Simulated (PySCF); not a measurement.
# TbH6O6 (-3): ligand-field states

Aim: compute the ligand-field states of TbH6O6 (-3).

Programs: PySCF 2.14.0, with routines of our own; each step states its level. All values are computed. Atoms count from 0.

## (1) The system as given

13 atoms, charge -3, states of the metal's open shell are computed; geometry from: model geometry, bond lengths from ionic radii.

## (2) Ligand-field states: state-averaged CASSCF in water

What the job is given:

```
{"job": {"kind": "lf", "basis": {"metal": "x2c-TZVPall", "ligand": "x2c-SVPall"}, "nevpt": false, "solvent": "water", "roots": {"7": 7, "5": 140, "3": 113, "1": 123}}, "charge": -3, "metal": "Tb", "open_shell": "f8"}
Tb     0.000000     0.000000     0.000000
O      0.000000     0.000000     2.293000
H      0.800000     0.000000     2.833000
O      0.000000     0.000000    -2.293000
H     -0.800000     0.000000    -2.833000
O      2.293000     0.000000     0.000000
H      2.833000     0.800000     0.000000
O     -2.293000     0.000000     0.000000
H     -2.833000    -0.800000     0.000000
O      0.000000     2.293000     0.000000
H      0.000000     2.833000     0.800000
O     -0.000000    -2.293000     0.000000
H     -0.000000    -2.833000    -0.800000
```

Method: state-averaged CASSCF of the metal f shell, state-interaction spin-orbit coupling.

Started as:

```
OMP_NUM_THREADS=1 python lf_run.py task.json out
```

This one command runs all jobs of the session in turn.

Output:

```text
basis functions 218, electrons 122, active (8e, 7o)
stage 1: DIIS on the effective Fock matrix, level shift 0.30
cycle   1  E = -12101.0045241753  dE = -1.210e+04  max|g| = 9.139e+00
cycle   2  E = -11900.5124478598  dE =  2.005e+02  max|g| = 1.588e+01
cycle   3  E = -11643.5108002431  dE =  2.570e+02  max|g| = 2.044e+01
cycle   4  E = -12055.6323041388  dE = -4.121e+02  max|g| = 1.426e+01
cycle   5  E = -12060.7562134172  dE = -5.124e+00  max|g| = 9.439e+00
cycle   6  E = -12093.8701487706  dE = -3.311e+01  max|g| = 8.282e+00
cycle   7  E = -12123.2514542243  dE = -2.938e+01  max|g| = 5.164e+00
cycle   8  E = -12156.6659975743  dE = -3.341e+01  max|g| = 1.390e+00
cycle   9  E = -12157.5157519979  dE = -8.498e-01  max|g| = 3.969e-01
cycle  10  E = -12157.7304341914  dE = -2.147e-01  max|g| = 1.908e-01
cycle  11  E = -12157.6209233153  dE =  1.095e-01  max|g| = 3.314e-01
cycle  12  E = -12157.7570298308  dE = -1.361e-01  max|g| = 2.338e-01
cycle  13  E = -12157.8423679917  dE = -8.534e-02  max|g| = 7.053e-02
cycle  14  E = -12157.8088606574  dE =  3.351e-02  max|g| = 1.773e-01
cycle  15  E = -12157.7788419042  dE =  3.002e-02  max|g| = 2.109e-01
stage 2: quasi-Newton rotations from the point of smallest gradient
cycle  17  E = -12157.8587905501  dE = -1.642e-02  max|g| = 3.624e-02
cycle  18  E = -12157.8596718436  dE = -8.813e-04  max|g| = 2.982e-02
cycle  19  E = -12157.8599829272  dE = -3.111e-04  max|g| = 1.819e-03
cycle  20  E = -12157.8599973992  dE = -1.447e-05  max|g| = 7.353e-04
cycle  21  E = -12157.8599997472  dE = -2.348e-06  max|g| = 2.986e-04
cycle  22  E = -12157.8600000469  dE = -2.997e-07  max|g| = 8.631e-05
cycle  23  E = -12157.8600000711  dE = -2.422e-08  max|g| = 2.050e-05
cycle  24  E = -12157.8600000738  dE = -2.747e-09  max|g| = 4.055e-06
converged average energy = -12157.8600000738

 mult deg   label        CASSCF/cm-1   NEVPT2/cm-1
   7   1   7Ag                 0.0
   7   1   7Ag               279.6
   7   2   7Eg               487.9
   7   1   7Ag              1061.5
   7   2   7Eg              1215.6
   5   2   5Eg             25686.4
   5   2   5Eg             25748.7
   5   1   5Ag             25782.7
   5   1   5Ag             28906.9
   5   2   5Eg             28950.6
   5   1   5Ag             28952.3
   5   2   5Eg             28984.9
   5   2   5Eg             29289.7
   5   1   5Ag             29304.2
   5   1   5Ag             29566.7
   5   2   5Eg             29588.5
   5   2   5Eg             29702.1
   5   2   5Eg             29768.3
   5   1   5Ag             29789.6
   5   2   5Eg             30511.4
   5   1   5Ag             30580.3
   5   1   5Ag             30773.6
   5   2   5Eg             30782.7
   5   2   5Eg             30799.3
   5   1   5Ag             30813.3
   5   1   5Ag             35005.8
   5   2   5Eg             35038.3
   5   2   5Eg             35138.5
   5   2   5Eg             35507.6
   5   1   5Ag             35552.7
   5   2   5Eg             35782.7
   5   1   5Ag             35809.4
   5   1   5Ag             40126.3
   5   2   5Eg             40153.5
   5   2   5Eg             40184.6
   5   1   5Ag             40194.4
   5   1   5Ag             40221.2
   5   1   5Ag             40281.6
   5   1   5Ag             40310.0
   5   2   5Eg             40334.4
   5   2   5Eg             40385.6
   5   1   5Ag             40545.3
   5   2   5Eg             40568.2
   5   1   5Ag             40614.4
   5   2   5Eg             40639.2
   5   1   5Ag             40676.7
   5   2   5Eg             45635.8
   5   1   5Ag             45680.1
   5   2   5Eg             45729.5
   5   2   5Eg             45761.0
   5   1   5Ag             45767.2
   5   1   5Ag             45840.3
   5   1   5Ag             45865.9
   5   2   5Eg             45882.1
   5   2   5Eg             45954.7
   5   1   5Ag             45997.9
   3   2   3Eg             46907.2
   3   1   3Ag             46915.6
   3   1   3Ag             47967.7
   3   2   3Eg             47975.2

spin-orbit levels / cm-1
      0.00  x1  7Ag 0.43 7Ag 0.38 7Ag 0.09
      4.55  x1  7Ag 0.45 7Ag 0.38 7Ag 0.10
    143.89  x2  7Ag 0.36 7Eg 0.34 7Eg 0.14
    176.05  x1  7Eg 0.43 7Ag 0.33 7Ag 0.10
    184.40  x2  7Eg 0.37 7Ag 0.34 7Eg 0.14
    454.03  x1  7Eg 0.41 7Eg 0.30 7Ag 0.15
    513.77  x2  7Eg 0.30 7Eg 0.29 7Ag 0.19
    571.63  x1  7Eg 0.37 7Eg 0.33 7Ag 0.20
    576.12  x2  7Eg 0.36 7Eg 0.31 7Ag 0.19
   2147.80  x1  7Eg 0.42 7Ag 0.33 7Ag 0.11
   2162.08  x2  7Eg 0.47 7Ag 0.27 7Ag 0.12
   2380.83  x1  7Ag 0.38 7Ag 0.29 7Eg 0.19
   2409.23  x2  7Eg 0.44 7Ag 0.20 7Eg 0.15
   2454.05  x2  7Eg 0.33 7Ag 0.23 7Eg 0.22
   2536.38  x2  7Eg 0.34 7Eg 0.33 7Ag 0.16
   2569.95  x1  7Eg 0.41 7Eg 0.32 7Ag 0.16
   3482.74  x1  7Ag 0.51 7Eg 0.19 7Ag 0.11
   3533.28  x1  7Ag 0.29 7Ag 0.24 7Ag 0.22
   3538.84  x2  7Eg 0.38 7Ag 0.29 7Eg 0.20
   3605.40  x2  7Eg 0.45 7Ag 0.23 7Eg 0.16
   3928.01  x1  7Ag 0.41 7Eg 0.28 7Eg 0.22
   3946.37  x2  7Eg 0.50 7Eg 0.15 7Ag 0.14
   4621.07  x1  7Eg 0.30 7Ag 0.24 7Eg 0.22
   4644.14  x2  7Eg 0.29 7Eg 0.25 7Ag 0.17
   4686.39  x1  7Eg 0.31 7Eg 0.30 7Ag 0.23
   4700.63  x2  7Eg 0.29 7Eg 0.24 7Ag 0.18
   4844.01  x1  7Eg 0.39 7Eg 0.27 7Ag 0.18
   5374.34  x1  7Ag 0.42 7Ag 0.21 7Eg 0.21
   5455.88  x2  7Eg 0.50 7Eg 0.28 7Ag 0.07
   5660.40  x2  7Eg 0.48 7Ag 0.22 7Eg 0.18
```

Wall time 76 s (1 thread of Intel Xeon Platinum 8259CL at 2.50GHz, shared host); peak memory 0.91 GiB.

Warnings kept with the result: spin Hamiltonian not valid, low-lying orbital states.

In short:

| quantity | value |
| --- | --- |
| spin-orbit constant ζ | 1728 cm⁻¹ |

Powder susceptibility:

| T (K) | χT (cm³ K/mol) | μ(eff) |
| --- | --- | --- |
| 2 | 5.130 | 6.41 |
| 5 | 7.995 | 8.00 |
| 10 | 8.901 | 8.44 |
| 20 | 9.367 | 8.65 |
| 30 | 9.646 | 8.78 |
| 50 | 10.095 | 8.98 |
| 75 | 10.496 | 9.16 |
| 100 | 10.755 | 9.27 |
| 150 | 11.055 | 9.40 |
| 200 | 11.230 | 9.48 |
| 250 | 11.345 | 9.53 |
| 300 | 11.424 | 9.56 |

## (3) Ligand-field states: state-averaged CASSCF (axial bond length × 0.9) in water

What the job is given:

```
{"job": {"kind": "lf", "basis": {"metal": "x2c-TZVPall", "ligand": "x2c-SVPall"}, "nevpt": false, "solvent": "water", "roots": {"7": 7, "5": 140, "3": 113, "1": 123}, "reuse": true}, "charge": -3, "metal": "Tb", "open_shell": "f8"}
Tb     0.000000     0.000000     0.000000
O      0.000000     0.000000     2.063700
H      0.800000     0.000000     2.603700
O      0.000000     0.000000    -2.063700
H     -0.800000     0.000000    -2.603700
O      2.293000     0.000000     0.000000
H      2.833000     0.800000     0.000000
O     -2.293000     0.000000     0.000000
H     -2.833000    -0.800000     0.000000
O      0.000000     2.293000     0.000000
H      0.000000     2.833000     0.800000
O     -0.000000    -2.293000     0.000000
H     -0.000000    -2.833000    -0.800000
```

Level: state-averaged CASSCF of the metal f shell, state-interaction spin-orbit coupling.

Output:

```text
basis functions 218, electrons 122, active (8e, 7o)
start from the orbitals of the previous structure
stage 1: DIIS on the effective Fock matrix, level shift 0.30
cycle   1  E = -12155.4946923893  dE = -1.216e+04  max|g| = 1.708e+01
cycle   2  E = -12156.6273646402  dE = -1.133e+00  max|g| = 8.562e-01
cycle   3  E = -12156.6402818234  dE = -1.292e-02  max|g| = 1.296e+00
cycle   4  E = -12157.5859151766  dE = -9.456e-01  max|g| = 3.306e-01
cycle   5  E = -12157.7295045686  dE = -1.436e-01  max|g| = 1.576e-01
cycle   6  E = -12157.7924936861  dE = -6.299e-02  max|g| = 9.897e-02
cycle   7  E = -12157.6454705312  dE =  1.470e-01  max|g| = 3.675e-01
cycle   8  E = -12157.4034503276  dE =  2.420e-01  max|g| = 6.426e-01
cycle   9  E = -12156.9395116903  dE =  4.639e-01  max|g| = 9.257e-01
cycle  10  E = -12156.1836510450  dE =  7.559e-01  max|g| = 1.173e+00
cycle  11  E = -12155.2061987358  dE =  9.775e-01  max|g| = 1.395e+00
cycle  12  E = -12154.0946723096  dE =  1.112e+00  max|g| = 1.809e+00
cycle  13  E = -12153.0442337159  dE =  1.050e+00  max|g| = 1.989e+00
cycle  14  E = -12152.3161815144  dE =  7.281e-01  max|g| = 2.217e+00
cycle  15  E = -12150.0534217441  dE =  2.263e+00  max|g| = 2.519e+00
stage 2: quasi-Newton rotations from the point of smallest gradient
cycle  17  E = -12157.8229916044  dE = -3.050e-02  max|g| = 1.728e-02
cycle  18  E = -12157.8236732988  dE = -6.817e-04  max|g| = 4.621e-03
cycle  19  E = -12157.8237376293  dE = -6.433e-05  max|g| = 1.395e-03
cycle  20  E = -12157.8237467313  dE = -9.102e-06  max|g| = 4.114e-04
cycle  21  E = -12157.8237471417  dE = -4.104e-07  max|g| = 1.168e-04
cycle  22  E = -12157.8237471968  dE = -5.505e-08  max|g| = 1.204e-04
cycle  23  E = -12157.8237472038  dE = -7.023e-09  max|g| = 5.271e-05
cycle  24  E = -12157.8237472061  dE = -2.290e-09  max|g| = 8.168e-06
converged average energy = -12157.8237472061

 mult deg   label        CASSCF/cm-1   NEVPT2/cm-1
   7   1   7Ag                 0.0
   7   1   7Ag               306.3
   7   1   7Ag               513.6
   7   1   7Ag               554.0
   7   1   7Ag              1168.8
   7   1   7Ag              1400.1
   7   1   7Ag              2113.0
   5   1   5Ag             25665.6
   5   1   5Ag             25676.5
   5   1   5Ag             25881.1
   5   1   5Ag             25910.4
   5   1   5Ag             25937.2
   5   1   5Ag             28827.4
   5   1   5Ag             28836.6
   5   1   5Ag             28892.8
   5   1   5Ag             28923.3
   5   1   5Ag             28972.2
   5   1   5Ag             29043.4
   5   1   5Ag             29307.3
   5   1   5Ag             29324.9
   5   1   5Ag             29351.6
   5   1   5Ag             29651.1
   5   1   5Ag             29666.0
   5   1   5Ag             29745.2
   5   1   5Ag             29813.9
   5   1   5Ag             29906.5
   5   1   5Ag             29949.1
   5   1   5Ag             30012.0
   5   1   5Ag             30023.4
   5   1   5Ag             30528.1
   5   1   5Ag             30564.8
   5   1   5Ag             30700.5
   5   1   5Ag             30813.6
   5   1   5Ag             30834.7
   5   1   5Ag             30937.5
   5   1   5Ag             30985.3
   5   1   5Ag             31016.3
   5   1   5Ag             31092.4
   5   1   5Ag             34935.1
   5   1   5Ag             34967.2
   5   1   5Ag             35085.7
   5   1   5Ag             35139.5
   5   1   5Ag             35178.9
   5   1   5Ag             35526.1
   5   1   5Ag             35687.1
   5   1   5Ag             35735.7
   5   1   5Ag             35965.0
   5   1   5Ag             35986.0
   5   1   5Ag             36040.7
   5   1   5Ag             39988.8
   5   1   5Ag             40026.4
   5   1   5Ag             40143.4
   5   1   5Ag             40157.1
   5   1   5Ag             40188.0
   5   1   5Ag             40202.0
   5   1   5Ag             40221.7
   5   1   5Ag             40271.6
   5   1   5Ag             40306.0
   5   1   5Ag             40332.1
   5   1   5Ag             40368.9

spin-orbit levels / cm-1
      0.00  x1  7Ag 0.42 7Ag 0.37 7Ag 0.08
      1.03  x1  7Ag 0.42 7Ag 0.37 7Ag 0.07
    125.99  x1  7Ag 0.35 7Ag 0.20 7Ag 0.19
    145.41  x1  7Ag 0.34 7Ag 0.19 7Ag 0.19
    249.48  x1  7Ag 0.38 7Ag 0.18 7Ag 0.14
    278.24  x1  7Ag 0.37 7Ag 0.17 7Ag 0.15
    335.35  x1  7Ag 0.33 7Ag 0.23 7Ag 0.12
    349.63  x1  7Ag 0.40 7Ag 0.24 7Ag 0.13
    401.60  x1  7Ag 0.32 7Ag 0.19 7Ag 0.16
    750.62  x1  7Ag 0.28 7Ag 0.22 7Ag 0.18
    831.58  x1  7Ag 0.33 7Ag 0.20 7Ag 0.19
    960.91  x1  7Ag 0.37 7Ag 0.19 7Ag 0.16
   1021.18  x1  7Ag 0.28 7Ag 0.25 7Ag 0.13
   2109.42  x1  7Ag 0.30 7Ag 0.27 7Ag 0.19
   2121.74  x1  7Ag 0.25 7Ag 0.24 7Ag 0.23
   2288.33  x1  7Ag 0.26 7Ag 0.24 7Ag 0.16
   2513.67  x1  7Ag 0.25 7Ag 0.21 7Ag 0.17
   2524.22  x1  7Ag 0.19 7Ag 0.19 7Ag 0.14
   2543.32  x1  7Ag 0.28 7Ag 0.16 7Ag 0.15
   2575.14  x1  7Ag 0.23 7Ag 0.17 7Ag 0.13
   2698.62  x1  7Ag 0.23 7Ag 0.18 7Ag 0.17
   2720.29  x1  7Ag 0.29 7Ag 0.17 7Ag 0.13
   2780.44  x1  7Ag 0.25 7Ag 0.21 7Ag 0.16
   2829.90  x1  7Ag 0.31 7Ag 0.19 7Ag 0.19
   3555.58  x1  7Ag 0.36 7Ag 0.19 7Ag 0.13
   3572.27  x1  7Ag 0.25 7Ag 0.15 7Ag 0.15
   3657.02  x1  7Ag 0.28 7Ag 0.22 7Ag 0.15
   3713.37  x1  7Ag 0.29 7Ag 0.17 7Ag 0.17
   3725.79  x1  7Ag 0.27 7Ag 0.19 7Ag 0.14
   3830.94  x1  7Ag 0.27 7Ag 0.21 7Ag 0.15
```

Run time: 60 s. Hardware: 1 thread of Intel Xeon Platinum 8259CL at 2.50GHz, shared host; peak memory 0.91 GiB.

Warnings kept with the result: spin Hamiltonian not valid, low-lying orbital states.

From this job:

| quantity | value |
| --- | --- |
| spin-orbit constant ζ | 1724 cm⁻¹ |

Powder susceptibility:

| T (K) | χT (cm³ K/mol) | μ(eff) |
| --- | --- | --- |
| 2 | 8.576 | 8.28 |
| 20 | 9.363 | 8.65 |
| 100 | 10.581 | 9.20 |
| 300 | 11.326 | 9.52 |

## (4) Ligand-field states: state-averaged CASSCF (axial bond length × 0.95) in water

Settings changed since step 3:

```diff
@@ -2,6 +2,6 @@
 Tb     0.000000     0.000000     0.000000
-O      0.000000     0.000000     2.063700
-H      0.800000     0.000000     2.603700
-O      0.000000     0.000000    -2.063700
-H     -0.800000     0.000000    -2.603700
+O      0.000000     0.000000     2.178400
+H      0.800000     0.000000     2.718400
+O      0.000000     0.000000    -2.178400
+H     -0.800000     0.000000    -2.718400
 O      2.293000     0.000000     0.000000
```

Method: state-averaged CASSCF of the metal f shell, state-interaction spin-orbit coupling.

Output:

```text
basis functions 218, electrons 122, active (8e, 7o)
start from the orbitals of the previous structure
stage 1: DIIS on the effective Fock matrix, level shift 0.30
cycle   1  E = -12157.0288184985  dE = -1.216e+04  max|g| = 9.823e+00
cycle   2  E = -12157.8113972410  dE = -7.826e-01  max|g| = 2.192e-01
cycle   3  E = -12157.8324996830  dE = -2.110e-02  max|g| = 1.148e-01
cycle   4  E = -12157.7734278560  dE =  5.907e-02  max|g| = 3.022e-01
cycle   5  E = -12157.8033852580  dE = -2.996e-02  max|g| = 2.497e-01
cycle   6  E = -12157.7933515077  dE =  1.003e-02  max|g| = 2.341e-01
cycle   7  E = -12157.7549422699  dE =  3.841e-02  max|g| = 2.574e-01
cycle   8  E = -12157.6246030733  dE =  1.303e-01  max|g| = 3.799e-01
cycle   9  E = -12157.1750118152  dE =  4.496e-01  max|g| = 8.749e-01
cycle  10  E = -12155.3811195876  dE =  1.794e+00  max|g| = 1.669e+00
cycle  11  E = -12152.8497307769  dE =  2.531e+00  max|g| = 2.179e+00
cycle  12  E = -12150.5028263876  dE =  2.347e+00  max|g| = 2.740e+00
cycle  13  E = -12148.1716513577  dE =  2.331e+00  max|g| = 2.991e+00
cycle  14  E = -12146.6780752601  dE =  1.494e+00  max|g| = 2.617e+00
cycle  15  E = -12146.1050885139  dE =  5.730e-01  max|g| = 3.082e+00
stage 2: quasi-Newton rotations from the point of smallest gradient
cycle  17  E = -12157.8479487265  dE = -1.545e-02  max|g| = 4.870e-02
cycle  18  E = -12157.8494010456  dE = -1.452e-03  max|g| = 4.057e-02
cycle  19  E = -12157.8502936975  dE = -8.927e-04  max|g| = 1.612e-03
cycle  20  E = -12157.8503036282  dE = -9.931e-06  max|g| = 6.834e-04
cycle  21  E = -12157.8503049440  dE = -1.316e-06  max|g| = 3.620e-04
cycle  22  E = -12157.8503051023  dE = -1.583e-07  max|g| = 6.115e-05
cycle  23  E = -12157.8503051116  dE = -9.322e-09  max|g| = 1.606e-05
cycle  24  E = -12157.8503051131  dE = -1.519e-09  max|g| = 6.711e-06
converged average energy = -12157.8503051131

 mult deg   label        CASSCF/cm-1   NEVPT2/cm-1
   7   1   7Ag                 0.0
   7   1   7Ag               296.5
   7   1   7Ag               507.5
   7   1   7Ag               519.7
   7   1   7Ag              1113.8
   7   1   7Ag              1238.7
   7   1   7Ag              1579.6
   5   1   5Ag             25680.2
   5   1   5Ag             25690.0
   5   1   5Ag             25797.7
   5   1   5Ag             25817.7
   5   1   5Ag             25846.4
   5   1   5Ag             28882.2
   5   1   5Ag             28903.7
   5   1   5Ag             28938.6
   5   1   5Ag             28950.2
   5   1   5Ag             28968.7
   5   1   5Ag             29011.4
   5   1   5Ag             29300.7
   5   1   5Ag             29308.5
   5   1   5Ag             29325.7
   5   1   5Ag             29609.9
   5   1   5Ag             29627.6
   5   1   5Ag             29662.3
   5   1   5Ag             29756.0
   5   1   5Ag             29783.1
   5   1   5Ag             29837.7
   5   1   5Ag             29862.9
   5   1   5Ag             29877.8
   5   1   5Ag             30514.4
   5   1   5Ag             30536.3
   5   1   5Ag             30621.1
   5   1   5Ag             30768.4
   5   1   5Ag             30786.3
   5   1   5Ag             30848.2
   5   1   5Ag             30870.8
   5   1   5Ag             30885.2
   5   1   5Ag             30926.3
   5   1   5Ag             34985.7
   5   1   5Ag             35014.9
   5   1   5Ag             35056.3
   5   1   5Ag             35139.8
   5   1   5Ag             35154.0
   5   1   5Ag             35520.1
   5   1   5Ag             35579.0
   5   1   5Ag             35617.8
   5   1   5Ag             35854.4
   5   1   5Ag             35865.8
   5   1   5Ag             35897.7
   5   1   5Ag             40088.2
   5   1   5Ag             40121.3
   5   1   5Ag             40152.4
   5   1   5Ag             40169.7
   5   1   5Ag             40192.1
   5   1   5Ag             40217.3
   5   1   5Ag             40242.3
   5   1   5Ag             40265.2
   5   1   5Ag             40303.6
   5   1   5Ag             40327.8
   5   1   5Ag             40346.6

spin-orbit levels / cm-1
      0.00  x1  7Ag 0.43 7Ag 0.38 7Ag 0.07
      3.07  x1  7Ag 0.44 7Ag 0.37 7Ag 0.08
    125.19  x1  7Ag 0.35 7Ag 0.19 7Ag 0.19
    150.12  x1  7Ag 0.34 7Ag 0.22 7Ag 0.18
    184.41  x1  7Ag 0.37 7Ag 0.20 7Ag 0.14
    213.46  x1  7Ag 0.35 7Ag 0.20 7Ag 0.17
    265.15  x1  7Ag 0.36 7Ag 0.19 7Ag 0.16
    407.14  x1  7Ag 0.35 7Ag 0.16 7Ag 0.15
    423.69  x1  7Ag 0.32 7Ag 0.18 7Ag 0.15
    615.34  x1  7Ag 0.22 7Ag 0.21 7Ag 0.18
    664.02  x1  7Ag 0.24 7Ag 0.22 7Ag 0.22
    727.60  x1  7Ag 0.25 7Ag 0.23 7Ag 0.13
    765.43  x1  7Ag 0.29 7Ag 0.19 7Ag 0.14
   2130.06  x1  7Ag 0.29 7Ag 0.28 7Ag 0.19
   2143.93  x1  7Ag 0.28 7Ag 0.23 7Ag 0.23
   2213.05  x1  7Ag 0.27 7Ag 0.24 7Ag 0.19
   2421.72  x1  7Ag 0.29 7Ag 0.25 7Ag 0.11
   2453.96  x1  7Ag 0.22 7Ag 0.18 7Ag 0.18
   2473.84  x1  7Ag 0.22 7Ag 0.19 7Ag 0.19
   2490.91  x1  7Ag 0.18 7Ag 0.18 7Ag 0.17
   2562.31  x1  7Ag 0.26 7Ag 0.15 7Ag 0.15
   2591.79  x1  7Ag 0.19 7Ag 0.18 7Ag 0.17
   2625.40  x1  7Ag 0.24 7Ag 0.19 7Ag 0.16
   2642.73  x1  7Ag 0.22 7Ag 0.21 7Ag 0.14
   3504.41  x1  7Ag 0.46 7Ag 0.14 7Ag 0.11
   3530.07  x1  7Ag 0.26 7Ag 0.17 7Ag 0.15
   3581.84  x1  7Ag 0.28 7Ag 0.17 7Ag 0.15
   3604.69  x1  7Ag 0.30 7Ag 0.14 7Ag 0.13
   3631.63  x1  7Ag 0.28 7Ag 0.28 7Ag 0.15
   3684.68  x1  7Ag 0.27 7Ag 0.17 7Ag 0.16
```

Wall time 59 s (1 thread of Intel Xeon Platinum 8259CL at 2.50GHz, shared host); peak memory 0.93 GiB.

Warnings kept with the result: spin Hamiltonian not valid, low-lying orbital states.

From this job:

| quantity | value |
| --- | --- |
| spin-orbit constant ζ | 1726 cm⁻¹ |

Powder susceptibility:

| T (K) | χT (cm³ K/mol) | μ(eff) |
| --- | --- | --- |
| 2 | 6.571 | 7.25 |
| 20 | 9.403 | 8.67 |
| 100 | 10.681 | 9.24 |
| 300 | 11.377 | 9.54 |

[end of part 1 of 2]
